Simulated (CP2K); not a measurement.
**MoCl2O2 (SMILES O=[Mo](=O)(Cl)Cl) at GFN2-xTB**

Aim: the vertical ionisation energy of MoCl2O2 at GFN2-xTB, from 2 runs. 

Program for the calculation: CP2K 2026.2.

4 further runs of the same task are left out: 4 set aside as unsound or not needed.

**1. The structure to begin with**

The species is MoCl2O2 (5 atoms), meant as a singlet with charge 0. SMILES: `O=[Mo](=O)(Cl)Cl`. The coordinates come from a PBE0-D4/def2-TZVP relaxation.

Bond lengths: O1–Mo2 1.663 Å, Mo2–O3 1.663 Å, Mo2–Cl4 2.242 Å, Mo2–Cl5 2.242 Å. Angles: O1–Mo2–O3 106.8°, O1–Mo2–Cl4 109.6°, O1–Mo2–Cl5 109.6°, O3–Mo2–Cl4 109.6°, O3–Mo2–Cl5 109.6°, Cl4–Mo2–Cl5 111.7°.

**2. A single-point energy at GFN2-xTB**

Contents of run.inp:

```
&force_eval
  method QS
  &dft
    charge 0
    multiplicity 1
    &qs
      method XTB
      eps_default 1.0E-10
      &xtb
        gfn_type TBLITE
        &tblite
          method GFN2
        &end tblite
        check_atomic_charges F
      &end xtb
    &end qs
    &poisson
      periodic NONE
      poisson_solver ANALYTIC
    &end poisson
    &scf
      scf_guess ATOMIC
      eps_scf 1.0E-06
      max_scf 150
      added_mos 8
      &diagonalization
        algorithm STANDARD
      &end diagonalization
      &mixing
        method DIRECT_P_MIXING
        alpha 0.4
      &end mixing
      &smear ON
        method FERMI_DIRAC
        electronic_temperature [K] 300
      &end smear
    &end scf
    &print
      &moments
        periodic F
        reference COM
        max_moment 1
      &end moments
      &mo ON
        energies T
        occupation_numbers T
        ndigits 6
        &each
          qs_scf 0
        &end each
        add_last NUMERIC
      &end mo
      &hirshfeld OFF
      &end hirshfeld
    &end print
  &end dft
  &subsys
    &cell
      abc [angstrom] 19.2 19.1 18.3
      periodic NONE
    &end cell
    &coord
      UNIT bohr
      O      0.3038491    -0.3662478     3.2320553
      Mo     0.1273486    -0.1164827     0.1043696
      O      2.3187506    -2.0304162    -1.0833233
      Cl    -3.7042223    -1.3616989    -1.2045114
      Cl     0.9542928     3.8748456    -1.0485901
    &end coord
    &topology
      &center_coordinates
      &end center_coordinates
    &end topology
  &end subsys
&end force_eval

&global
  project run
  run_type ENERGY
  print_level MEDIUM
&end global
```

The run is started by

```console
$ OMP_NUM_THREADS=1 cp2k.psmp -i run.inp > run.out 2>&1
```

The program printed:

```text
CP2K| version string:                                       CP2K version 2026.2
[...]
 GLOBAL| Method name                                                        CP2K
[...]
 GLOBAL| Run type                                                         ENERGY
[...]
                             - Atoms:                                          5
[...]
                             - Spherical basis functions:                     35
[...]
 Number of electrons:                                                         32
[...]
  *** SCF run converged in    31 steps ***
[...]
  Fermi energy:                                                -0.36297579021880
[...]
 TB_DIPOLE| Moment [Debye]         -2.12048657       1.93793791      -1.73741621
 TB_DIPOLE| Derivative [a.u.]       0.00000000       0.00000000       0.00000000
[...]
 ENERGY| Total FORCE_EVAL ( QS ) energy [hartree]            -19.405306277462348
[...]
```

Run time: 0.32 s. Hardware: 1 thread of Arm Neoverse V1, shared host.

**3. The doublet cation at the same level**

Contents of job.inp:

```
&FORCE_EVAL
    METHOD Quickstep
    &DFT
        CHARGE 1
        MULTIPLICITY 2
        UNRESTRICTED_KOHN_SHAM T
        # Quickstep
        &QS
            METHOD XTB
            EPS_DEFAULT 1.0E-10
            &XTB
                GFN_TYPE TBLITE
                &TBLITE
                    METHOD GFN2
                &END
                CHECK_ATOMIC_CHARGES F
            &END
        &END
        # cluster boundary conditions
        &POISSON
            PERIODIC NONE
            POISSON_SOLVER ANALYTIC
        &END
        &SCF
            SCF_GUESS ATOMIC
            EPS_SCF 1.0E-06
            MAX_SCF 150
            ADDED_MOS 8
            &DIAGONALIZATION
                ALGORITHM STANDARD
            &END
            &MIXING
                METHOD DIRECT_P_MIXING
                ALPHA 0.4
            &END
            &SMEAR ON
                METHOD FERMI_DIRAC
                ELECTRONIC_TEMPERATURE [K] 300
                FIXED_MAGNETIC_MOMENT 1.0
            &END
        &END
        # extra output
        &PRINT
            &MOMENTS
                PERIODIC F
                REFERENCE COM
                MAX_MOMENT 1
            &END
            &MO ON
                ENERGIES T
                OCCUPATION_NUMBERS T
                NDIGITS 6
                &EACH
                    QS_SCF 0
                &END
                ADD_LAST NUMERIC
            &END
            &HIRSHFELD OFF
            &END
        &END
    &END
    # atoms, cell and kinds
    &SUBSYS
        # box in angstrom
        &CELL
            ABC [angstrom] 19.2 19.1 18.3
            PERIODIC NONE
        &END
        &COORD
            UNIT bohr
            O      0.3038491    -0.3662478     3.2320553
            Mo     0.1273486    -0.1164827     0.1043696
            O      2.3187506    -2.0304162    -1.0833233
            Cl    -3.7042223    -1.3616989    -1.2045114
            Cl     0.9542928     3.8748456    -1.0485901
        &END
        &TOPOLOGY
            &CENTER_COORDINATES
            &END
        &END
    &END
&END
&GLOBAL
    PROJECT job
    RUN_TYPE ENERGY
    PRINT_LEVEL MEDIUM
&END
```

The run is started by

```console
$ OMP_NUM_THREADS=1 cp2k.psmp -i job.inp -o job.out
```

The program printed:

```text
CP2K| version string:                                       CP2K version 2026.2
[...]
 GLOBAL| Method name                                                        CP2K
[...]
 GLOBAL| Run type                                                         ENERGY
[...]
                             - Atoms:                                          5
[...]
                             - Spherical basis functions:                     35
[...]
 Number of electrons:                                                         16
[...]
  *** SCF run converged in    59 steps ***
[...]
  Fermi energy:                                                -0.62061238094117
[...]
 TB_DIPOLE| Moment [Debye]         -2.11567159       1.93345949      -1.73344609
 TB_DIPOLE| Derivative [a.u.]       0.00000000       0.00000000       0.00000000
[...]
 ENERGY| Total FORCE_EVAL ( QS ) energy [hartree]            -18.805416571508527
[...]
```

Run time: 0.44 s. Hardware: 1 thread of Arm Neoverse V1, shared host.

**4. Results**

Level: GFN2-xTB.

| quantity | value |
| --- | --- |
| singlet MoCl2O2: total energy | -19.40531 Eh |
| singlet MoCl2O2: dipole moment (from atomic charges alone) | 3.36 D |
| singlet MoCl2O2: HOMO energy | -12.59 eV |
| singlet MoCl2O2: LUMO energy | -9.00 eV |
| singlet MoCl2O2: HOMO–LUMO gap | 3.59 eV |
| singlet MoCl2O2: dispersion energy | -13.90 kJ/mol |
| doublet cation: total energy | -18.80542 Eh |
| doublet cation: HOMO energy (highest over α and β) | -18.56 eV |
| doublet cation: LUMO energy (lowest over α and β) | -18.43 eV |
| doublet cation: dispersion energy | -12.63 kJ/mol |
| vertical ionisation energy (to the doublet cation) | 16.324 eV |

The vertical ionisation energy comes to 16.32 eV (376 kcal/mol). xTB total energies overstate such differences by several eV unless an empirical shift is taken off; none is applied here. The dipole (singlet MoCl2O2) comes from point charges on the atoms alone, without atomic dipoles, so it is partial.
